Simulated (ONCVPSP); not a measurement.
# Copper: generating and testing an ONCV potential

Do these settings give a usable potential? It is generated, then checked for transferability, scattering, ghosts and hardness.

Method: ONCVPSP 4.0.1.1 (patched build), PBEsol, scalar-relativistic.

### Step 1. The design

The settings as typed:

```
element                 : copper (Cu, Z = 29)
type                    : optimised norm-conserving Vanderbilt (ONCV)
frozen core             : [Ne] 3s2
valence charge          : 17
reference configuration : 3p6 3d10 4s0.5 (charge +0.5)
partial waves           : 4s: rc 2.40 bohr, ncon 3, nbas 7, qcut 3.4 1/bohr, 3 projectors, debl 3.7 Ha; 3p: rc 0.95 bohr, ncon 3, nbas 7, qcut 12.8 1/bohr, 2 projectors, debl 2.8 Ha; 3d: rc 0.90 bohr, ncon 3, nbas 7, qcut 20.2 1/bohr, 1 projector
local potential         : polynomial inside 0.60 bohr (lpopt 5, dvloc0 0 Ha)
core correction         : Teter function fitted to the true core (icmod 2), fcfact 0.45
```

The nodes and maxima of the atom's own shells, from an earlier all-electron run, set the scale for the radii.

All-electron outer shells of the reference configuration (PBEsol, scalar-relativistic, ld1.x):

```csv
shell,level (eV),outermost node (bohr),outermost maximum (bohr)
3s,-118.48,0.29,0.61
3p,-76.09,0.26,0.62
3d,-9.14,–,0.60
4s,-8.06,0.89,2.19
4p,-3.33,0.97,3.07
```

### Step 2. Generating the potential

The input, Cu.dat:

```
# ATOM AND REFERENCE CONFIGURATION
# atsym  z   nc   nv     iexc    psfile
  Cu 29.00    4    3  -116133      upf
#
#   n    l    f
    1    0    2.00
    2    0    2.00
    2    1    6.00
    3    0    2.00
    3    1    6.00
    3    2   10.00
    4    0    0.50
#
# PSEUDOPOTENTIAL AND OPTIMIZATION
# lmax
    2
#
#   l,   rc,      ep,       ncon, nbas, qcut
    0    2.40    0.00    3    7    3.40
    1    0.95    0.00    3    7   12.80
    2    0.90    0.00    3    7   20.20
#
# LOCAL POTENTIAL
# lloc, lpopt,  rc(5),   dvloc0
    4    5    0.60    0.00
#
# VANDERBILT-KLEINMAN-BYLANDER PROJECTORs
# l, nproj, debl
    0    3    3.70
    1    2    2.80
    2    1    2.30
#
# MODEL CORE CHARGE
# icmod, fcfact, rcfact
    2    0.45    0.90
#
# LOG DERIVATIVE ANALYSIS
# epsh1, epsh2, depsh
   -4.00    5.00    0.02
#
# OUTPUT GRID
# rlmax, drl
    6.00    0.01
#
# TEST CONFIGURATIONS
# ncnf
    4
# nvcnf
#   n    l    f
    3
    3    1    6.00
    3    2   10.00
    4    0    1.00
#
    3
    3    1    6.00
    3    2   10.00
    4    0    0.00
#
    3
    3    1    6.00
    3    2    9.00
    4    0    0.00
#
    3
    3    1    6.00
    3    2    8.00
    4    0    0.00
#
```

Launch:

```bash
$ oncvpsp.x < Cu.dat > Cu.out
```

What the program wrote to Cu.out (without the consistency checks and plot data):

```text
ONCVPSP  (Optimized Norm-Conservinng Vanderbilt PSeudopotential)
scalar-relativistic version 4.0.1.1, modified

#   n    l    f        energy (Ha)
    1    0    2.00    -3.2512317E+02
    2    0    2.00    -3.9152837E+01
    2    1    6.00    -3.3823709E+01
    3    0    2.00    -4.3539516E+00
    3    1    6.00    -2.7961878E+00
    3    2   10.00    -3.3606044E-01
    4    0    0.50    -2.9626268E-01

Reference configufation results
  iterations    39
  all-electron total energy (Ha)   -1.65337449D+03

Begin loop to  construct optimized pseudo wave functions
and semi-local pseudopoentials for all angular momenta

   Wellstate for l =  0  n =  7
     eigenvalue =   3.4037
     asymptotic potential =   3.9037
     half-point radius =  4.2188

   Wellstate for l =  0  n =  8
     eigenvalue =   7.1037
     asymptotic potential =   7.6037
     half-point radius =  3.7306

Calculating optimized projector #   1

 for l=   0

    Fraction of norm inside rc  0.436297
    Optimizing pswf for qcut=   3.40 a_B^-1,  ecut=   5.78 Ha
    Residual kinetic energy error=  7.66D-05 Ha

    Energy error per electron        Cutoff
         Ha          eV             Ha
         0.01000     0.27211        2.50
         0.00100     0.02721        4.22
         0.00010     0.00272        5.75
         0.00001     0.00027       22.50

Calculating optimized projector #   2

 for l=   0

    Fraction of norm inside rc  0.150249
    Optimizing pswf for qcut=   3.40 a_B^-1,  ecut=   5.78 Ha
    Residual kinetic energy error=  5.45D-02 Ha

    Energy error per electron        Cutoff
         Ha          eV             Ha
         0.01000     0.27211        9.72
         0.00100     0.02721       30.28
         0.00010     0.00272       47.34
         0.00001     0.00027       95.04

Calculating optimized projector #   3

 for l=   0

    Fraction of norm inside rc  0.118020
    Optimizing pswf for qcut=   3.40 a_B^-1,  ecut=   5.78 Ha
    Residual kinetic energy error=  3.28D-01 Ha

    Energy error per electron        Cutoff
         Ha          eV             Ha
         0.01000     0.27211       21.05
         0.00100     0.02721       39.42
         0.00010     0.00272       46.76
         0.00001     0.00027       68.32

   Wellstate for l =  1  n =  4
     eigenvalue =   0.0038
     asymptotic potential =   0.5038
     half-point radius =  4.3577

Calculating optimized projector #   1

 for l=   1

    Fraction of norm inside rc  0.774722
    Optimizing pswf for qcut=  12.78 a_B^-1,  ecut=  81.69 Ha
    Residual kinetic energy error=  7.14D-07 Ha

    Energy error per electron        Cutoff
         Ha          eV             Ha
         0.01000     0.27211       36.03
         0.00100     0.02721       45.40
         0.00010     0.00272       53.30
         0.00001     0.00027       59.79

Calculating optimized projector #   2

 for l=   1

    Fraction of norm inside rc  0.026416
    Optimizing pswf for qcut=  12.78 a_B^-1,  ecut=  81.69 Ha
    Residual kinetic energy error=  1.38D-07 Ha

    Energy error per electron        Cutoff
         Ha          eV             Ha
         0.01000     0.27211       24.22
         0.00100     0.02721       35.16
         0.00010     0.00272       44.58
         0.00001     0.00027       51.92

Calculating optimized projector #   1

 for l=   2

    Fraction of norm inside rc  0.530219
    Optimizing pswf for qcut=  20.19 a_B^-1,  ecut= 203.76 Ha
    Residual kinetic energy error=  1.69D-06 Ha

    Energy error per electron        Cutoff
         Ha          eV             Ha
         0.01000     0.27211      107.40
         0.00100     0.02721      132.15
         0.00010     0.00272      152.68
         0.00001     0.00027      170.22

Construct Vanderbilt / Kleinmman-Bylander projectors

B matrix Hermiticity error, ll=   0
   1   2    1.0093E-04
   1   3   -1.2883E-04
   2   3    1.9649E-04

  Orthonormal projector coefficients  2.3053E+01  5.1795E+00  1.0990E+00

B matrix Hermiticity error, ll=   1
   1   2    2.9312E-04

  Orthonormal projector coefficients  1.5066E+01  1.9931E+00

Model core correction analysis
  based on d2Exc/dn_idn_j

d2excae - all-electron derivatives

   -3.782949D-02   -2.733715D-02   -2.210057D-03
   -2.733735D-02   -2.502896D-02   -8.941947D-03
   -2.209476D-03   -8.937024D-03   -4.615426D-02

d2excps - pseudofunction derivatives with no core correction

   -4.326824D-02   -3.337127D-02   -2.142397D-03
   -3.337156D-02   -2.911905D-02   -9.038289D-03
   -2.141810D-03   -9.033299D-03   -4.577226D-02

rms 2nd derivative error    3.640889E-03

amplitude prefactor, scale prefactor
    4.1879    1.4409

d2excps - pseudofunction derivatives with core correction

   -4.042482D-02   -3.105037D-02   -2.124126D-03
   -3.105064D-02   -2.718340D-02   -9.023328D-03
   -2.123538D-03   -9.018338D-03   -4.577218D-02

rms 2nd derivative error    2.085074E-03

Pseudoatom total energy -149.936804

Diagnostic tests using Vanderbilt-Kleinman-Bylander pseudopotentials
  1 or more projectors used as specified by nproj input data

   l    rcore       rmatch      e in        delta e   norm test  slope test

   0   2.4020046   2.4749346  -0.2962627   0.0000150   1.0000537   1.0003300
   0   2.4020046   2.4749346   3.4037373   0.0005042   1.0002314   1.0002314
   0   2.4020046   2.4749346   7.1037373   0.0001390   1.0001457   1.0001457

   1   0.9503571   0.9792120  -2.7961878  -0.0000137   1.0002089   1.0002539
   1   0.9503571   0.9792120   0.0038122   0.0000347   1.0004570   1.0004570

   2   0.9005441   0.9278866  -0.3360604   0.0000065   1.0000055   1.0000011

 Testing for bound ghosts
   n   l    E NL Schr. Eq   E Basis Diag.   E Cutoff

       0                       -3.983655     45.23  WARNING - GHOST(-)
   1   0       -0.296248       -0.294195     45.23

   2   1       -2.796201       -2.795545    246.50

   3   2       -0.336054       -0.295771    226.37

 Testing for highly-localized positive-energy ghosts
       l    <radius>/rc     E Basis Diag.   E Cutoff

       0        0.926127        9.545466     45.23  WARNING - GHOST(+)

Test configuration 0

   n   l     f        eae           eps        diff
   1   0  2.0000 -325.12316888
   2   0  2.0000  -39.15283676
   2   1  6.0000  -33.82370859
   3   0  2.0000   -4.35395164
   3   1  6.0000   -2.79618779   -2.79620150   -1.37D-05
   3   2 10.0000   -0.33606044   -0.33605394    6.50D-06
   4   0  0.5000   -0.29626268   -0.29624764    1.50D-05

    Total energies and differences
      AE_ref= -1.65337449D+03  AE_tst= -1.65337449D+03  dif=  0.00D+00
      PS_ref= -1.49936804D+02  PS_tst= -1.49936804D+02  dif= -8.53D-14
      PSP excitation error=  8.53D-14

Test configuration 1

psatom: WARNING lschvkbb convergence error n,l,iter=   3   2  51
ea(ii),et,emin,emax -2.048791E-01 -1.843912E-01 -1.843912E-01 -1.843912E-01
run_config: WARNING for fully non-local PS atom, stg. 1
 WARNING no output for configuration 2

Test configuration 2

   n   l     f        eae           eps        diff
   1   0  2.0000 -325.28907822
   2   0  2.0000  -39.31314948
   2   1  6.0000  -33.98450218
   3   0  2.0000   -4.51954537
   3   1  6.0000   -2.96243084   -2.96220729    2.24D-04
   3   2 10.0000   -0.50135177   -0.50148929   -1.38D-04

    Total energies and differences
      AE_ref= -1.65337449D+03  AE_tst= -1.65319260D+03  dif=  1.82D-01
      PS_ref= -1.49936804D+02  PS_tst= -1.49754768D+02  dif=  1.82D-01
      PSP excitation error= -1.43D-04

Test configuration 3

   n   l     f        eae           eps        diff
   1   0  2.0000 -325.91458699
   2   0  2.0000  -39.95090070
   2   1  6.0000  -34.62084051
   3   0  2.0000   -5.14282741
   3   1  6.0000   -3.58067272   -3.58134368   -6.71D-04
   3   2  9.0000   -1.08797326   -1.08828569   -3.12D-04

    Total energies and differences
      AE_ref= -1.65337449D+03  AE_tst= -1.65240935D+03  dif=  9.65D-01
      PS_ref= -1.49936804D+02  PS_tst= -1.48971298D+02  dif=  9.66D-01
      PSP excitation error= -3.58D-04

Test configuration 4

   n   l     f        eae           eps        diff
   1   0  2.0000 -326.68603921
   2   0  2.0000  -40.74244185
   2   1  6.0000  -35.41044705
   3   0  2.0000   -5.89243288
   3   1  6.0000   -4.32233233   -4.32575340   -3.42D-03
   3   2  8.0000   -1.79635582   -1.79796084   -1.61D-03

    Total energies and differences
      AE_ref= -1.65337449D+03  AE_tst= -1.65097639D+03  dif=  2.40D+00
      PS_ref= -1.49936804D+02  PS_tst= -1.47537404D+02  dif=  2.40D+00
      PSP excitation error= -1.29D-03
```

It took 5.7 s on 1 thread of Neoverse-N1, shared host.

All-electron and pseudo partial waves u(r) = r·R(r), from the program's wave files:

```csv
r (bohr),3p AE,3p PS
0.120,-0.6533,0.1271
0.240,-0.1380,0.4475
0.360,0.6313,0.8188
0.480,1.0930,1.0997
0.600,1.2405,1.2183
0.720,1.1939,1.1844
0.840,1.0572,1.0559
0.960,0.8925,0.8923
1.080,0.7316,0.7314
1.200,0.5883,0.5882
1.320,0.4669,0.4668
1.440,0.3672,0.3671
1.560,0.2868,0.2868
1.680,0.2229,0.2228
1.800,0.1726,0.1725
1.920,0.1332,0.1332
2.040,0.1026,0.1025
2.160,0.0788,0.0788
2.280,0.0605,0.0604
2.400,0.0463,0.0463
2.520,0.0354,0.0354
2.640,0.0271,0.0271
2.760,0.0207,0.0207
2.880,0.0158,0.0158
3.000,0.0120,0.0120
3.120,0.0092,0.0092
```

Densities times 4π (e/bohr³); a dash where the program caps the true core:

| r (bohr) | pseudo valence | true core | model core |
| --- | --- | --- | --- |
| 0.120 | 9.656 | – | 273.7 |
| 0.360 | 76.96 | 71.42 | 61.98 |
| 0.600 | 52.66 | 10.58 | 1.592 |
| 0.840 | 20.84 | 3.259 | 0.006746 |
| 1.080 | 7.67 | 0.7822 | 0.0002359 |
| 1.320 | 3.019 | 0.1712 | 1.539e-05 |
| 1.560 | 1.328 | 0.03644 | 0 |
| 1.800 | 0.6523 | 0.007702 | 0 |
| 2.040 | 0.3515 | 0.001636 | 0 |
| 2.280 | 0.202 | 0.0003495 | 0 |
| 2.520 | 0.121 | 7.509e-05 | 0 |
| 2.760 | 0.07472 | 1.632e-05 | 0 |
| 3.000 | 0.0471 | 3.535e-06 | 0 |

### Step 3. The configuration tests of the same run

1 test gave no usable energy difference (3p6 3d10 4s1).

The tests as a table, with energies relative to 3p6 3d10 4s0.5.

| valence configuration | charge | ΔE all-electron (eV) | error AE − PS (meV) |
| --- | --- | --- | --- |
| 3p6 3d10 4s0 | +1 | 4.950 | -3.9 |
| 3p6 3d9 4s0 | +2 | 26.263 | -9.7 |
| 3p6 3d8 4s0 | +3 | 65.256 | -35 |

### Step 4. Does it scatter like the atom?

Taken from the files of the generation run. The phase is arctan(r·R′/R) of the radial function R, unwrapped, with energies in Ha. A pole is an energy at which the radial function vanishes at the test radius. The pseudo phase is shifted by a multiple of π to meet the all-electron one at the reference energy. Levels narrower than the energy grid can be missing from the poles. The last column is the largest difference on the grid between −0.5 and +0.5 Ha.

```tsv
channel	radius (bohr)	reference (Ha)	poles AE	poles PS	window around the reference with phases within 0.05 rad (Ha)	largest difference near zero (rad)
s	2.43	-0.30	0.69	0.69	above -4.0	0.000
p	0.96	-2.80	0.01	0.01	the whole range	0.000
d	0.91	-0.34	2.76	2.82	the whole range	0.000
```

Phases (rad) along the scan:

```
E (Ha)    d AE    d PS    p AE    p PS
 -3.98   0.793   0.796  -0.698  -0.698
 -3.50   0.675   0.678  -0.949  -0.949
 -3.02   0.512   0.516  -1.126  -1.126
 -2.54   0.288   0.292  -1.252  -1.252
 -2.06  -0.004  -0.001  -1.345  -1.345
 -1.58  -0.339  -0.337  -1.415  -1.415
 -1.10  -0.652  -0.651  -1.472  -1.472
 -0.62  -0.902  -0.902  -1.519  -1.519
 -0.14  -1.086  -1.086  -1.560  -1.560
  0.34  -1.221  -1.221  -1.595  -1.595
  0.82  -1.323  -1.322  -1.628  -1.628
  1.30  -1.403  -1.401  -1.658  -1.658
  1.78  -1.467  -1.465  -1.687  -1.687
  2.26  -1.522  -1.518  -1.716  -1.716
  2.74  -1.569  -1.564  -1.746  -1.746
  3.22  -1.611  -1.605  -1.777  -1.777
  3.70  -1.651  -1.643  -1.810  -1.810
  4.18  -1.690  -1.679  -1.845  -1.846
  4.66  -1.728  -1.715  -1.886  -1.886
```

### Step 5. Convergence and ghost test

Read off the output, the cutoffs (Ha) at which the residual kinetic energy of the hardest occupied pseudo-wave falls to 1 and 0.1 mHa per electron: 132 Ha and 153 Ha.

The program's own ghost test: GHOST(-) flagged for s at -108.4 eV; GHOST(+) flagged for s at 259.7 eV.

Cutoff (Ha) at which the first wave of each channel reaches a given error (Ha per electron):

```csv
error,s,p,d
1.0e-02,2.5,36.0,107.4
3.2e-03,3.5,41.2,120.7
1.0e-03,4.2,45.4,132.1
3.2e-04,5.0,49.7,142.7
1.0e-04,5.7,53.3,152.7
3.2e-05,10.0,56.9,161.7
1.0e-05,22.5,59.8,170.2
```

### Step 6. Summary of results

| quantity | value |
| --- | --- |
| cutoffs for 1 and 0.1 mHa per electron, occupied waves | 132 Ha and 153 Ha |
| bound ghosts | s at -108.40 eV |
| GHOST(+) flags | s at 260 eV |
| largest test error (AE − PS) | -35 meV, for 3p6 3d8 4s0 (1 test unsolved) |
| largest phase difference near zero energy, channels read | 0.000 rad |
| rms error of d²Exc/dn², without and with the model core | 3.64 and 2.09 mHa |

**Reading.** A bound ghost (s) makes it unfit for use: electrons can fall into a state that the atom doesn't have. The worst unpolarised test, 3p6 3d8 4s0, is off by 35 meV on 65.3 eV; by total energies transferability rates as fair where solved. That test lies far up in energy; among those under 40 eV, nearer to bonding, the largest error is 9.7 meV. Of the tests 1 gave no usable energy difference, which is a warning in itself. The potential is very hard: the looser tolerance needs 132 Ha. At the looser tolerance the 3d wave is the slowest; 3p needs 45 Ha. Near zero energy the phases of the channels with partial waves agree within 0.001 rad. The program also flags highly localised states, GHOST(+) (s).
